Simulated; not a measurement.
# MoIr4: what a guessed cell relaxes into, part 3 of 4

Aim: relax a trial structure of MoIr4 and see where it ends.

DFT PBE, scalar-relativistic, plane waves, PAW. Earlier steps stand in the parts before.

## (4) Spin check on a coarse mesh

The input, input.yaml:

```yaml
crystal:
  lattice:
    - [4.5015473661, 0.0, 0.0]
    - [0.0, 4.5015473661, 0.0]
    - [0.0, 0.0, 4.5015473661]
  atoms:
    - { symbol: Mo, position: [0.0, 0.0, 0.0], spin: 1.0 }
    - { symbol: Ir, position: [0.2948007308, 0.2948007308, 0.2948007308], spin: 1.0 }
    - { symbol: Ir, position: [0.7051992692, 0.7051992692, 0.2948007308], spin: 1.0 }
    - { symbol: Ir, position: [0.7051992692, 0.2948007308, 0.7051992692], spin: 1.0 }
    - { symbol: Ir, position: [0.2948007308, 0.7051992692, 0.7051992692], spin: 1.0 }
basis:
  ecutwfc: 420
kpoints:
  mp_grid: { grid: [4, 4, 4] }
hamiltonian:
  xc: pbe
scf:
  occupations: { method: gaussian, width: 0.1 }
  lower_state_search: "off"
output:
  forces: true
  stress: true
  eigenvalues: true
  populations: true
magnetization:
  spin_polarized: true
```

Started as:

```sh
dft run input.yaml --threads 1 --pin off --max-ram 2560MiB --backend cpu --events-out ev --progress --plain --runs-dir out
```

Standard output, cut to the lines that bear on the results:

```text
[...]
SCF converged after 16 iterations
Magnetization: -0.0000 μB (41.0000 up, 41.0000 down)
Absolute magnetization: 0.0000 μB (∫|ρ↑−ρ↓|, with the PAW one-centre terms)
Spin contamination: 0.0000 ħ² per cell (⟨S²⟩ above its minimum at these occupations)
[...]
       -0.000000      -0.001855       0.000000
       -0.000000       0.000000      -0.001855
  P = ⅓ Tr σ = -0.0019 GPa (-0.019 kbar)
--- Band table (eV; the first three rows and the last of 20) ---
[...]
--- Löwdin populations: 5 sites ---
  site symbol       q [e]    m [muB]
     0     Mo     13.8387     0.0000
     1     Ir     16.8734    -0.0000
     2     Ir     16.8734    -0.0000
     3     Ir     16.8734    -0.0000
     4     Ir     16.8734    -0.0000
  spilling = 0.008142 (of n_electrons = 82.000000)
```

Run time: 12 s. Hardware: 1 thread of Arm Neoverse V2, shared host; peak memory 0.35 GiB.

Site by site:

| atom | Löwdin electrons |
| --- | --- |
| Mo1 | 13.84 |
| Ir2 | 16.87 |
| Ir3 | 16.87 |
| Ir4 | 16.87 |
| Ir5 | 16.87 |

The Löwdin counts miss 0.67 of the 82 electrons, which the atomic orbitals do not span, so they are no charges.

The same cell is solved with trial moments on Ir and Mo. The largest site moment that stays is 0.00 μB and the cell's total 0.00 μB. The workflow keeps spin only above 0.25 μB on a site, so the next run goes without spin.

## (5) Relaxation on the finer mesh

The end of the coarse run is made exact in the group found at a tolerance of 0.06 Å and reduced to its primitive cell.

The input, input.yaml:

```yaml
crystal:
  lattice:
    - [4.5015473661, 0.0, 0.0]
    - [0.0, 4.5015473661, 0.0]
    - [0.0, 0.0, 4.5015473661]
  atoms:
    - { symbol: Mo, position: [0.0, 0.0, 0.0] }
    - { symbol: Ir, position: [0.2948007308, 0.2948007308, 0.2948007308] }
    - { symbol: Ir, position: [0.7051992692, 0.7051992692, 0.2948007308] }
    - { symbol: Ir, position: [0.7051992692, 0.2948007308, 0.7051992692] }
    - { symbol: Ir, position: [0.2948007308, 0.7051992692, 0.7051992692] }
basis:
  ecutwfc: 420
kpoints:
  mp_grid: { grid: [8, 8, 8] }
hamiltonian:
  xc: pbe
scf:
  occupations: { method: gaussian, width: 0.1 }
output:
  forces: true
  stress: true
  eigenvalues: true
relax:
  adjacent_minimum: "off"
  f_tol: 0.01
  max_steps: 80
  cell: { stress_tol: 0.05 }
```

Started as:

```sh
dft run input.yaml --threads 1 --pin off --max-ram 2560MiB --backend cpu --events-out ev --progress --plain --runs-dir out
```

Standard output:

```text
Warning: RAYON_NUM_THREADS=1 ignored (pool sized by the plan → 1); use --threads N
Engine: dft, aarch64-unknown-linux-gnu
Pseudopotentials: kind: paw
Pseudopotential: Mo, paw, valence charge 14, recommended cutoff 420 eV (normal), Mo.paw
Pseudopotential: Ir, paw, valence charge 17, recommended cutoff 420 eV (normal), Ir.paw
Functional definition: PBE
  parameter kappa = 0.804
  parameter beta = 0.06672455060314922
  exchange = pbe_x(kappa = kappa, mu = beta*pi^2/3)
  correlation = pbe_c(beta = beta)
Crystal: 5 atoms, lattice volume = 91.219 Å³
Basis set: ecut = 420 eV, 1791 PW (Γ), exchange–correlation on 64×64×64 points (8 copies of the dense FFT grid, shifted against one another)
Bands: 50, of which v1, the nominal top of the filled ones, is band 41 counted from 1 (40 counted from 0)
Symmetry: 24 space group operations
Space group: P-43m (ITA 215), of the structure as read, at distance tolerance 4.5e-5 Å
k-points: 35 of 512 (time reversal used)
Non-local potential: Mo, projectors of the file, l = 0: 3, l = 1: 2, l = 2: 2, l = 3: 1
Non-local potential: Ir, projectors of the file, l = 0: 3, l = 1: 2, l = 2: 2, l = 3: 1
PAW form: soft (Blöchl's): semilocal exchange-correlation on the pseudo side does not see the compensation charge
PAW one-centre angular grid: Mo, 590 points (default); XC on 64 Gauss nodes
PAW one-centre angular grid: Ir, 590 points (default); XC on 64 Gauss nodes
Initial density: superposition of atomic densities (neutral atoms: chi_scale 0, normalization atom), corrected by the library's trained network
Initial wavefunctions: pseudopotential atomic-orbital guess
Functional: x = pbe(κ = 0.804, μ = 0.2195149727645171), c = pbe(β = 0.06672455060314922)
SCF iter   1: F=—  HF=-52691.366902 eV  |F-HF|=—  |Δ(HF+E_count)|=         —  Δρ=1.65e-2  dr2=3.15e-1  ethr=1.77e-3  ⟨swp⟩=5.9  Hψ=6119  notcnv=0
preconditioner: auto → Kerker (q_TF=auto, 2.680 Å⁻¹)  [metal: Δε(μ)=0.022 eV  Ē_g=5.378 eV  σ=0.100 eV  W_gap=0.12  n_scr=26 (ndim 8)  ℏωp=25.2 eV  f_vac=0.000  D(μ)=8.24/eV (n_scr^D=92)]
SCF iter   2: F=—  HF=-52691.345440 eV  |F-HF|=—  |Δ(HF+E_count)|=   2.15e-2  Δρ=8.58e-3  dr2=9.13e-2  ethr=3.84e-4  ⟨swp⟩=1.0  Hψ=2030  notcnv=0
SCF iter   3: F=—  HF=-52691.338052 eV  |F-HF|=—  |Δ(HF+E_count)|=   7.39e-3  Δρ=8.95e-4  dr2=1.16e-3  ethr=1.11e-4  ⟨swp⟩=1.4  Hψ=1752  notcnv=0
SCF iter   4: F=—  HF=-52691.337926 eV  |F-HF|=—  |Δ(HF+E_count)|=   1.26e-4  Δρ=2.28e-4  dr2=6.59e-5  ethr=1.41e-6  ⟨swp⟩=2.0  Hψ=2306  notcnv=0
SCF iter   5: F=—  HF=-52691.337958 eV  |F-HF|=—  |Δ(HF+E_count)|=   3.16e-5  Δρ=6.62e-5  dr2=4.12e-6  ethr=8.04e-8  ⟨swp⟩=2.3  Hψ=2236  notcnv=0
SCF iter   6: F=—  HF=-52691.337958 eV  |F-HF|=—  |Δ(HF+E_count)|=   3.92e-7  Δρ=1.47e-5  dr2=2.44e-7  ethr=5.02e-9  ⟨swp⟩=2.2  Hψ=2421  notcnv=0
SCF iter   7: F=-52691.337958 eV  HF=-52691.337958 eV  |F-HF|=1.24e-9  |Δ(HF+E_count)|=   2.33e-9  Δρ=2.79e-6  dr2=7.21e-9  ethr=1.22e-10  ⟨swp⟩=8.0  Hψ=5783  notcnv=0
SCF 1 converged in 7 iterations: F = -52691.337958 eV  dr2 = 7.21e-9
relax step   1: F+E_penalty+E_count = -52691.33795765 eV  Δ(F+E_penalty+E_count) = +0.000e0 eV  max|allowed force component| = 5.104e-2 eV/Å  Δτ_max = 0.0000 Å  P = -0.149 GPa  Ω = 91.219 Å³  (7 SCF iters, dr2 threshold 1.00e-7 eV, accepted)
Crystal: 5 atoms, lattice volume = 91.009 Å³
Initial density: handed on by an earlier stage of this run
Initial wavefunctions: those handed on with the density
iter 1 solved again at ethr=1.01e-6 eV; its pass at ethr=3.10e-3 eV (dr2=8.25e-4 eV) is discarded
SCF iter   1: F=—  HF=-52691.338304 eV  |F-HF|=—  |Δ(HF+E_count)|=         —  Δρ=6.83e-4  dr2=9.11e-4  ethr=1.01e-6  ⟨swp⟩=2.3  Hψ=6075  notcnv=0
preconditioner: auto → Kerker (q_TF=auto, 2.681 Å⁻¹)  [metal: Δε(μ)=0.024 eV  Ē_g=5.363 eV  σ=0.100 eV  W_gap=0.13  n_scr=26 (ndim 8)  ℏωp=25.2 eV  f_vac=0.000  D(μ)=7.99/eV (n_scr^D=92)]
SCF iter   2: F=—  HF=-52691.338214 eV  |F-HF|=—  |Δ(HF+E_count)|=   8.97e-5  Δρ=3.91e-4  dr2=3.68e-4  ethr=1.01e-6  ⟨swp⟩=1.0  Hψ=1750  notcnv=0
SCF iter   3: F=—  HF=-52691.338151 eV  |F-HF|=—  |Δ(HF+E_count)|=   6.37e-5  Δρ=5.58e-5  dr2=3.74e-6  ethr=4.48e-7  ⟨swp⟩=2.0  Hψ=2252  notcnv=0
SCF iter   4: F=—  HF=-52691.338172 eV  |F-HF|=—  |Δ(HF+E_count)|=   2.12e-5  Δρ=1.20e-5  dr2=1.76e-7  ethr=4.57e-9  ⟨swp⟩=2.6  Hψ=2683  notcnv=0
iter 5 did not close the SCF: its close was put off for the readings that it lacked (scf_convergence_deferred on its scf_iter line)
SCF iter   5: F=-52691.338172 eV  HF=-52691.338172 eV  |F-HF|=1.93e-9  |Δ(HF+E_count)|=   1.13e-8  Δρ=3.14e-6  dr2=1.05e-8  ethr=2.14e-10  ⟨swp⟩=2.0  Hψ=2518  notcnv=0
SCF iter   6: F=-52691.338172 eV  HF=-52691.338172 eV  |F-HF|=5.09e-11  |Δ(HF+E_count)|=  8.73e-11  Δρ=8.35e-7  dr2=6.51e-10  ethr=1.28e-11  ⟨swp⟩=1.1  Hψ=4553  notcnv=0
SCF 2 converged in 6 iterations: F = -52691.338172 eV  dr2 = 6.51e-10
relax step   2: F+E_penalty+E_count = -52691.33817190 eV  Δ(F+E_penalty+E_count) = -2.142e-4 eV  max|allowed force component| = 2.925e-2 eV/Å  Δτ_max = 0.0035 Å  P = +0.351 GPa  Ω = 91.009 Å³  energy of the carried Pulay correction = +7.542e-5 eV  (6 SCF iters, dr2 threshold 1.63e-7 eV, accepted)
Crystal: 5 atoms, lattice volume = 91.265 Å³
iter 1 solved again at ethr=2.51e-8 eV; its pass at ethr=3.10e-3 eV (dr2=2.05e-5 eV) is discarded
SCF iter   1: F=—  HF=-52691.338229 eV  |F-HF|=—  |Δ(HF+E_count)|=         —  Δρ=1.75e-4  dr2=2.63e-5  ethr=2.51e-8  ⟨swp⟩=2.4  Hψ=6982  notcnv=0
preconditioner: auto → Kerker (q_TF=auto, 2.680 Å⁻¹)  [metal: Δε(μ)=0.025 eV  Ē_g=5.343 eV  σ=0.100 eV  W_gap=0.14  n_scr=26 (ndim 8)  ℏωp=25.2 eV  f_vac=0.000  D(μ)=8.04/eV (n_scr^D=92)]
SCF iter   2: F=—  HF=-52691.338271 eV  |F-HF|=—  |Δ(HF+E_count)|=   4.27e-5  Δρ=9.20e-5  dr2=9.31e-6  ethr=2.51e-8  ⟨swp⟩=2.0  Hψ=1898  notcnv=0
SCF iter   3: F=—  HF=-52691.338270 eV  |F-HF|=—  |Δ(HF+E_count)|=   1.90e-6  Δρ=1.77e-5  dr2=7.58e-7  ethr=1.13e-8  ⟨swp⟩=2.0  Hψ=2354  notcnv=0
iter 4 did not close the SCF: its close was put off for the readings that it lacked (scf_convergence_deferred on its scf_iter line)
SCF iter   4: F=-52691.338269 eV  HF=-52691.338269 eV  |F-HF|=8.58e-9  |Δ(HF+E_count)|=   1.02e-7  Δρ=3.47e-6  dr2=1.81e-8  ethr=9.24e-10  ⟨swp⟩=2.3  Hψ=2420  notcnv=0
iter 5 did not close the SCF: its close was put off for the readings that it lacked (scf_convergence_deferred on its scf_iter line)
SCF iter   5: F=-52691.338269 eV  HF=-52691.338269 eV  |F-HF|=4.37e-11  |Δ(HF+E_count)|=  5.31e-10  Δρ=7.97e-7  dr2=5.07e-10  ethr=2.21e-11  ⟨swp⟩=2.1  Hψ=2586  notcnv=0
SCF iter   6: F=-52691.338269 eV  HF=-52691.338269 eV  |F-HF|=1.46e-11  |Δ(HF+E_count)|=  1.02e-10  Δρ=1.65e-7  dr2=2.94e-11  ethr=1.00e-12  ⟨swp⟩=1.0  Hψ=3662  notcnv=0
SCF 3 converged in 6 iterations: F = -52691.338269 eV  dr2 = 2.94e-11
relax step   3: F+E_penalty+E_count = -52691.33826946 eV  Δ(F+E_penalty+E_count) = -9.757e-5 eV  max|allowed force component| = 1.202e-2 eV/Å  Δτ_max = 0.0007 Å  P = -0.230 GPa  Ω = 91.265 Å³  energy of the carried Pulay correction = -1.661e-5 eV  (6 SCF iters, dr2 threshold 3.08e-7 eV, accepted)
Crystal: 5 atoms, lattice volume = 91.167 Å³
iter 1 solved again at ethr=1.05e-7 eV; its pass at ethr=3.10e-3 eV (dr2=8.65e-5 eV) is discarded
SCF iter   1: F=—  HF=-52691.338364 eV  |F-HF|=—  |Δ(HF+E_count)|=         —  Δρ=2.07e-4  dr2=9.30e-5  ethr=1.05e-7  ⟨swp⟩=2.5  Hψ=6199  notcnv=0
preconditioner: auto → Kerker (q_TF=auto, 2.681 Å⁻¹)  [metal: Δε(μ)=0.026 eV  Ē_g=5.350 eV  σ=0.100 eV  W_gap=0.14  n_scr=26 (ndim 8)  ℏωp=25.2 eV  f_vac=0.000  D(μ)=8.05/eV (n_scr^D=92)]
SCF iter   2: F=—  HF=-52691.338402 eV  |F-HF|=—  |Δ(HF+E_count)|=   3.82e-5  Δρ=1.18e-4  dr2=3.44e-5  ethr=1.05e-7  ⟨swp⟩=1.0  Hψ=1750  notcnv=0
SCF iter   3: F=—  HF=-52691.338397 eV  |F-HF|=—  |Δ(HF+E_count)|=   4.75e-6  Δρ=1.34e-5  dr2=1.72e-7  ethr=4.19e-8  ⟨swp⟩=2.3  Hψ=2322  notcnv=0
iter 4 did not close the SCF: its close was put off for the readings that it lacked (scf_convergence_deferred on its scf_iter line)
SCF iter   4: F=-52691.338397 eV  HF=-52691.338397 eV  |F-HF|=4.16e-9  |Δ(HF+E_count)|=   1.08e-8  Δρ=2.94e-6  dr2=1.03e-8  ethr=2.10e-10  ⟨swp⟩=2.1  Hψ=2575  notcnv=0
iter 5 did not close the SCF: its close was put off for the readings that it lacked (scf_convergence_deferred on its scf_iter line)
SCF iter   5: F=-52691.338397 eV  HF=-52691.338397 eV  |F-HF|=7.28e-11  |Δ(HF+E_count)|=  2.91e-10  Δρ=8.58e-7  dr2=7.42e-10  ethr=1.25e-11  ⟨swp⟩=1.0  Hψ=1773  notcnv=0
SCF iter   6: F=-52691.338397 eV  HF=-52691.338397 eV  |F-HF|=7.28e-12  |Δ(HF+E_count)|=  4.37e-11  Δρ=2.01e-7  dr2=3.72e-11  ethr=1.00e-12  ⟨swp⟩=1.0  Hψ=4373  notcnv=0
SCF 4 converged in 6 iterations: F = -52691.338397 eV  dr2 = 3.72e-11
relax step   4: F+E_penalty+E_count = -52691.33839717 eV  Δ(F+E_penalty+E_count) = -1.277e-4 eV  max|allowed force component| = 6.741e-3 eV/Å  Δτ_max = 0.0009 Å  P = -0.018 GPa  Ω = 91.167 Å³  energy of the carried Pulay correction = +1.878e-5 eV  (6 SCF iters, dr2 threshold 1.33e-7 eV, accepted)
Initial wavefunctions: pseudopotential atomic-orbital guess (no wavefunctions were taken with the density)
iter 1 solved again at ethr=2.88e-7 eV; its pass at ethr=3.10e-3 eV (dr2=2.36e-4 eV) is discarded
SCF iter   1: F=—  HF=-52691.338323 eV  |F-HF|=—  |Δ(HF+E_count)|=         —  Δρ=2.76e-6  dr2=1.52e-9  ethr=2.88e-7  ⟨swp⟩=3.0  Hψ=9758  notcnv=0
eigensolver tolerance schedule: the retry pair's looser diagonalisation over-reported the residual by 154662.10 of it (diagonalisation noise at an unbounded share of the residual, at the tolerance the schedule requests for it); recorded, not acted on — ethr = c·dr2/N_el stays at c = 1.0e-1
preconditioner: auto → Kerker (q_TF=auto, 2.681 Å⁻¹)  [metal: Δε(μ)=0.026 eV  Ē_g=5.350 eV  σ=0.100 eV  W_gap=0.14  n_scr=26 (ndim 8)  ℏωp=25.2 eV  f_vac=0.000  D(μ)=8.04/eV (n_scr^D=92)]
SCF iter   2: F=—  HF=-52691.338369 eV  |F-HF|=—  |Δ(HF+E_count)|=   4.59e-5  Δρ=1.26e-6  dr2=3.17e-10  ethr=1.86e-12  ⟨swp⟩=3.3  Hψ=4226  notcnv=0
SCF iter   3: F=—  HF=-52691.338369 eV  |F-HF|=—  |Δ(HF+E_count)|=  1.46e-11  Δρ=5.67e-7  dr2=6.55e-11  ethr=1.00e-12  ⟨swp⟩=1.0  Hψ=1750  notcnv=0
iter 4 did not close the SCF: its close was put off for the readings that it lacked (scf_convergence_deferred on its scf_iter line)
SCF iter   4: F=-52691.338369 eV  HF=-52691.338369 eV  |F-HF|=2.91e-11  |Δ(HF+E_count)|=  3.64e-11  Δρ=5.12e-8  dr2=2.43e-12  ethr=1.00e-12  ⟨swp⟩=1.0  Hψ=1750  notcnv=0
iter 5 did not close the SCF: its close was put off for the readings that it lacked (scf_convergence_deferred on its scf_iter line)
SCF iter   5: F=-52691.338369 eV  HF=-52691.338369 eV  |F-HF|=7.28e-12  |Δ(HF+E_count)|=  1.46e-11  Δρ=2.07e-8  dr2=4.61e-13  ethr=1.00e-12  ⟨swp⟩=1.0  Hψ=1750  notcnv=0
iter 6 did not close the SCF: its close was put off for the readings that it lacked (scf_convergence_deferred on its scf_iter line)
SCF iter   6: F=-52691.338369 eV  HF=-52691.338369 eV  |F-HF|=2.18e-11  |Δ(HF+E_count)|=  1.46e-11  Δρ=3.61e-9  dr2=1.21e-14  ethr=1.00e-12  ⟨swp⟩=1.0  Hψ=1750  notcnv=0
iter 7 did not close the SCF: its close was put off for the readings that it lacked (scf_convergence_deferred on its scf_iter line)
SCF iter   7: F=-52691.338369 eV  HF=-52691.338369 eV  |F-HF|=7.28e-12  |Δ(HF+E_count)|=  7.28e-12  Δρ=1.38e-9  dr2=1.47e-15  ethr=1.00e-12  ⟨swp⟩=1.0  Hψ=1750  notcnv=0
SCF iter   8: F=-52691.338369 eV  HF=-52691.338369 eV  |F-HF|=1.46e-11  |Δ(HF+E_count)|=  7.28e-12  Δρ=5.50e-10  dr2=1.83e-16  ethr=1.00e-12  ⟨swp⟩=1.0  Hψ=3640  notcnv=0
SCF 5 converged in 8 iterations: F = -52691.338369 eV  dr2 = 1.83e-16
relax step   5: F+E_penalty+E_count = -52691.33836911 eV  Δ(F+E_penalty+E_count) = +2.806e-5 eV  max|allowed force component| = 6.737e-3 eV/Å  Δτ_max = 0.0000 Å  P = -0.017 GPa  Ω = 91.167 Å³  stress off target by 1.71e-2 GPa  SCF on the basis re-selected at this cell (its energy is not comparable with the rows above)  (8 SCF iters)
basis re-selected at this cell: Δ(F+E_penalty+E_count) = +2.806e-5 eV, ΔP = +0.001 GPa vs the last step (what re-selecting the basis moved, of the pressure what is left beyond the Pulay correction that the steps carried, after the strain that the cell walked since its last selection, with what the two solves' SCF thresholds leave and, on support functions, any second-order correction that the steps lacked; it is no measure of the basis error at this ecutwfc). This SCF's stress stands 1.71e-2 GPa from its target on what of the cell is left free (relax.cell.stress_tol is 5.00e-2 GPa) and its largest allowed force component is 6.74e-3 eV/Å (relax.f_tol is 1.00e-2 eV/Å): within both
SCF converged after 8 iterations
Free energy (F): -52691.338369 eV
Harris-Foulkes:  -52691.338369 eV  (|F-HF|=1.46e-11)
Internal energy: -52691.298152 eV  (E = F + TS)
E sigma→0 (E₀):  -52691.318261 eV
Entropy (-TS):   -0.040217 eV (-8.043 meV/atom)
Fermi energy:    18.460166 eV
--- Per-component energies (eV) ---
  E_band       = -867.721306
  E_kinetic    = 2933.816584
  E_local      = -7005.468745  (includes V_loc(G=0)·N_el)
  E_nonlocal   = 442.663297
  E_hartree    = 2629.126177
  E_xc         = -1248.590443
  E_vxc        = -1419.959304  (∫ρ·V_xc dr)
  E_paw        = -40098.648130  (= ΣΔE_a)
  E_vpaw       = -1077.025802  (= ΣTr[D̂ρ^β])
  E_aug_tail   = 0.000311  (compensation charges beyond the density's cutoff)
  E_ewald      = -10344.197203
  E_smearing   = -0.040217  (= −TS)
  E_closure    = 0.000000  (closes the sum)
  Σ components = -52691.338369   (vs F -52691.338369, Δ=0.00e0)
--- Forces (eV/Å), atoms counted from 1 ---
  atom   1  Mo    -0.00000000    -0.00000000    -0.00000000
  atom   2  Ir     0.00673686     0.00673686     0.00673686
  atom   3  Ir    -0.00673686    -0.00673686     0.00673686
  atom   4  Ir    -0.00673686     0.00673686    -0.00673686
  atom   5  Ir     0.00673686    -0.00673686    -0.00673686
  max |Σ_I F_I| component: 9.37e-17 eV/Å
--- Stress (GPa, compression-positive) ---
       -0.017134       0.000000      -0.000000
        0.000000      -0.017134      -0.000000
       -0.000000      -0.000000      -0.017134
  P = ⅓ Tr σ = -0.0171 GPa (-0.171 kbar)
--- Band table (eV; the first three rows and the last of 35) ---
  k-point 0: bands = ["-73.5921", "-73.5505", "-73.5505", "-73.5505", "-42.9355", "-31.1043", "-30.7680", "-30.7680", "-30.7680", "-30.4372", "-30.4372", "-30.2992", "-30.2992", "-30.2992", "-30.2351", "-30.2351", "-30.2351", "-17.0644", "-17.0644", "-17.0644", "9.9880", "12.7586", "13.0000", "13.0000", "13.0000", "13.1458", "13.1458", "14.9569", "14.9569", "14.9569", "15.6608", "15.6608", "16.2618", "16.2618", "16.2618", "18.0261", "18.0261", "18.0261", "18.7322", "18.7322", "18.7322", "19.0387", "19.0387", "20.0000", "20.2641", "20.2641", "20.2641", "22.8610", "22.8610", "23.9420"]
  k-point 1: bands = ["-73.5919", "-73.5508", "-73.5505", "-73.5505", "-42.9354", "-31.1147", "-30.7681", "-30.7681", "-30.7579", "-30.4355", "-30.4328", "-30.3032", "-30.3018", "-30.3018", "-30.2368", "-30.2324", "-30.2324", "-17.0656", "-17.0641", "-17.0641", "10.1243", "12.6347", "13.0257", "13.0257", "13.0868", "13.2247", "13.2345", "14.9943", "14.9943", "15.0285", "15.6013", "15.6315", "16.0876", "16.2867", "16.2867", "17.6398", "17.9082", "17.9082", "18.3716", "18.6968", "18.6968", "18.7853", "19.7802", "19.7998", "20.1268", "20.2896", "20.2896", "22.5744", "22.9465", "23.9003"]
  k-point 2: bands = ["-73.5912", "-73.5514", "-73.5505", "-73.5505", "-42.9353", "-31.1376", "-30.7684", "-30.7684", "-30.7358", "-30.4312", "-30.4199", "-30.3148", "-30.3075", "-30.3075", "-30.2412", "-30.2267", "-30.2267", "-17.0685", "-17.0634", "-17.0634", "10.5064", "12.5034", "13.0855", "13.0855", "13.1013", "13.4545", "13.4731", "15.0522", "15.1242", "15.1242", "15.4702", "15.5825", "15.6199", "16.2911", "16.2911", "17.0700", "17.6977", "17.6977", "18.1297", "18.2180", "18.5661", "18.5661", "19.4258", "19.8542", "20.3341", "20.3341", "20.6325", "22.7341", "23.1866", "23.8015"]
  k-point 34: bands = ["-73.5876", "-73.5520", "-73.5520", "-73.5520", "-42.9354", "-31.1057", "-30.7813", "-30.7813", "-30.7813", "-30.3666", "-30.3666", "-30.3666", "-30.3530", "-30.3530", "-30.2114", "-30.2114", "-30.2114", "-17.0658", "-17.0658", "-17.0658", "11.5202", "13.2502", "13.2502", "13.2502", "14.1359", "14.1359", "14.8166", "14.8166", "14.8166", "15.0321", "15.0321", "15.0321", "16.4286", "16.4286", "16.4286", "17.2250", "17.2250", "17.2250", "17.4449", "18.0948", "18.0948", "18.4875", "18.4875", "18.4875", "19.8300", "19.8300", "20.2122", "20.2122", "20.2122", "20.9754"]
--- Relaxed structure (4 steps of the walk, 4 accepted, 1 SCFs on fresh bases) ---
  F+E_penalty+E_count = -52691.33836911 eV   max|allowed force component| = 6.737e-3 eV/Å   (the final SCF, on the basis selected at the relaxed cell)
  cell:  # Å, volume = 91.1668 Å³
    - [4.500687794447963, -9.629649721936178e-35, 2.3030911085573447e-33]
    - [-9.629649721936178e-35, 4.500687794447963, 6.2592711532012674e-34]
    - [2.3030911085573447e-33, 6.2592711532012674e-34, 4.500687794447963]
  atoms:
    - { symbol: Mo, position: [1.4451059837561545e-20, 2.8902119675123944e-20, -7.466380916073651e-20] }
    - { symbol: Ir, position: [0.2950525278769504, 0.2950525278769504, 0.2950525278769504] }
    - { symbol: Ir, position: [0.7049474721230496, 0.7049474721230496, 0.2950525278769504] }
    - { symbol: Ir, position: [0.7049474721230496, 0.2950525278769504, 0.7049474721230496] }
    - { symbol: Ir, position: [0.2950525278769504, 0.7049474721230496, 0.7049474721230496] }
```

Run time: 55 s. Hardware: 1 thread of Arm Neoverse V2, shared host; peak memory 0.4 GiB.

Relaxation path:

```csv
step,energy from step 1 (eV/cell),largest force component (eV/Å),pressure (GPa),volume (Å³)
1,0.0000,0.0510,-0.15,91.22
2,-0.0002,0.0292,0.35,91.01
3,-0.0003,0.0120,-0.23,91.27
4,-0.0004,0.0067,-0.02,91.17
5,-0.0004,0.0067,-0.02,91.17
```

Step 1 is the start. Step 5 repeats the geometry before it on a plane-wave basis chosen anew for that cell, so its energy need not be comparable with the rows above.

|  | before | after | change |
| --- | --- | --- | --- |
| a (Å) | 4.502 | 4.501 | 0.0 % |
| b (Å) | 4.502 | 4.501 | 0.0 % |
| c (Å) | 4.502 | 4.501 | 0.0 % |
| volume (Å³/atom) | 18.24 | 18.23 | -0.1 % |
| shortest distance (Å) | 2.299 | 2.300 | +0.1 % |
| space group (0.01 Å) | P-43m | P-43m | same |

Forces and stress were held to the start's 24 operations: a distortion of lower symmetry was not tested.

(Part 3 of 4 ends here.)
